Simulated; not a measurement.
**ZnCdO2: a trial structure relaxed**

Where does this trial cell of ZnCdO2 go when cell and atoms are let free?

Computed with an electronic-structure code (DFT PBE, scalar-relativistic, plane waves, PAW, unless a step's input says otherwise).

## (1) The system as given

Symmetry: Immm, No. 71, orthorhombic system. The conventional cell has a = 3.881 Å, b = 4.865 Å, c = 7.236 Å, α = 90.00°, β = 90.00°, γ = 90.00°. Zn (site symmetry mmm) is surrounded by 2 Cd at 2.43 Å. Cd (site symmetry mmm) is surrounded by 4 O at 2.01 Å. O (site symmetry mm2) is surrounded by 1 O at 1.08 Å.

Structure file:

```
CELL_PARAMETERS angstrom
-1.94059 2.43230 3.61811
1.94059 -2.43230 3.61811
1.94059 2.43230 -3.61811
ATOMIC_POSITIONS crystal
Zn 0.50000 0.50000 0.00000
Cd 0.00000 0.50000 0.50000
O 0.07447 0.07447 0.00000
O 0.92553 0.92553 0.00000
```

The cell is invented: random cell by space group and Wyckoff sites (Immm, No. 71). Its size is a rough estimate.

## (2) A first look at the guess

Input file input.yaml:

```yaml
crystal:
  lattice:
    - [-1.94059109, 2.43229595, 3.61810583]
    - [1.94059109, -2.43229595, 3.61810583]
    - [1.94059109, 2.43229595, -3.61810583]
  atoms:
    - { symbol: Zn, position: [0.5, 0.5, 0.0] }
    - { symbol: Cd, position: [0.0, 0.5, 0.5] }
    - { symbol: O, position: [0.07447029, 0.07447029, 0.0] }
    - { symbol: O, position: [0.92552971, 0.92552971, 0.0] }
basis:
  ecutwfc: 420
kpoints:
  mp_grid: { grid: [6, 6, 6] }
hamiltonian:
  xc: pbe
scf:
  occupations: { method: gaussian, width: 0.1 }
  lower_state_search: "off"
output:
  forces: true
  stress: true
  eigenvalues: true
```

Started as:

```sh
$ dft run input.yaml --threads 1 --pin off --max-ram 2560MiB --backend cpu --events-out ev --progress --plain --runs-dir out
```

What it wrote (excerpt; [...] marks lines left out):

```text
[...]
SCF converged after 7 iterations
Free energy (F): -12696.215350 eV
[...]
E sigma→0 (E₀):  -12696.210273 eV
Entropy (-TS):   -0.010154 eV (-2.539 meV/atom)
Fermi energy:    8.116954 eV
[...]
--- Forces (eV/Å), atoms counted from 1 ---
  atom   1  Zn     0.00000000     0.00000000     0.00000000
  atom   2  Cd    -0.00000000     0.00000000    -0.00000000
  atom   3  O      0.00000000     0.00000000    30.81035435
  atom   4  O     -0.00000000     0.00000000   -30.81035435
[...]
--- Stress (GPa, compression-positive) ---
       60.002076      -0.000000      -0.000000
       -0.000000      19.565924       0.000000
       -0.000000       0.000000      76.777650
  P = ⅓ Tr σ = 52.1152 GPa (521.152 kbar)
--- Band table (eV; the first three rows and the last of 46) ---
  k-point 0: bands = ["-95.3084", "-56.5052", "-56.4411", "-56.2976", "-23.9602", "-6.4780", "-3.4414", "-2.2235", "-2.0809", "-2.0273", "-1.8752", "-1.6802", "-1.4647", "-0.9890", "0.8083", "0.8636", "0.8842", "0.9352", "1.0879", "4.3977", "7.7679", "8.5199", "9.7869", "11.8828", [...]
[...]
```

Run time: 7.7 s. Hardware: 1 thread of Intel Xeon Platinum 8259CL at 2.50GHz (Skylake/Cascade Lake), shared host; peak memory 0.44 GiB.

Read-out: pressure 52.1 GPa, largest force 30.81 eV/Å, gap on this mesh none (metal). A guess like this is first relaxed loosely on the coarse mesh.

## (3) Spin check on a coarse mesh

Changes to input.yaml since step 2:

```diff
@@ -8,4 +8,4 @@
     - { symbol: Cd, position: [0.0, 0.5, 0.5] }
-    - { symbol: O, position: [0.07447029, 0.07447029, 0.0] }
-    - { symbol: O, position: [0.92552971, 0.92552971, 0.0] }
+    - { symbol: O, position: [0.07447029, 0.07447029, 0.0], spin: 1.0 }
+    - { symbol: O, position: [0.92552971, 0.92552971, 0.0], spin: 1.0 }
 basis:
@@ -23 +23,4 @@
   eigenvalues: true
+  populations: true
+magnetization:
+  spin_polarized: true
```

Started as:

```sh
$ dft run input.yaml --threads 1 --pin off --max-ram 2560MiB --backend cpu --events-out ev --progress --plain --runs-dir out
```

What it wrote (excerpt; [...] marks lines left out):

```text
[...]
SCF converged after 23 iterations
Magnetization: -0.0000 μB (22.0000 up, 22.0000 down)
Absolute magnetization: 0.0000 μB (∫|ρ↑−ρ↓|, with the PAW one-centre terms)
Spin contamination: 0.0000 ħ² per cell (⟨S²⟩ above its minimum at these occupations)
[...]
       -0.000000      19.566069       0.000000
       -0.000000       0.000000      76.777366
  P = ⅓ Tr σ = 52.1154 GPa (521.154 kbar)
--- Band table (eV; the first three rows and the last of 92) ---
[... band rows left out ...]
[...]
--- Löwdin populations: 4 sites ---
  site symbol       q [e]    m [muB]
     0     Zn     11.6916     0.0000
     1     Cd     18.8634     0.0000
     2      O      6.4219    -0.0000
     3      O      6.4219    -0.0000
  spilling = 0.013665 (of n_electrons = 44.000000)
```

It took 35 s on 1 thread of Intel Xeon Platinum 8259CL at 2.50GHz (Skylake/Cascade Lake), shared host; peak memory 0.48 GiB.

Site by site:

```
atom  Löwdin electrons
 Zn1             11.69
 Cd2             18.86
  O3              6.42
  O4              6.42
```

The Löwdin counts miss 0.60 of the 44 electrons, which the atomic orbitals do not span, so they are no charges.

The same cell is solved with trial moments on O. The largest site moment that stays is 0.00 μB and the cell's total 0.00 μB. The workflow keeps spin only above 0.25 μB on a site, so the next run goes without spin.

[end of part 1 of 4]
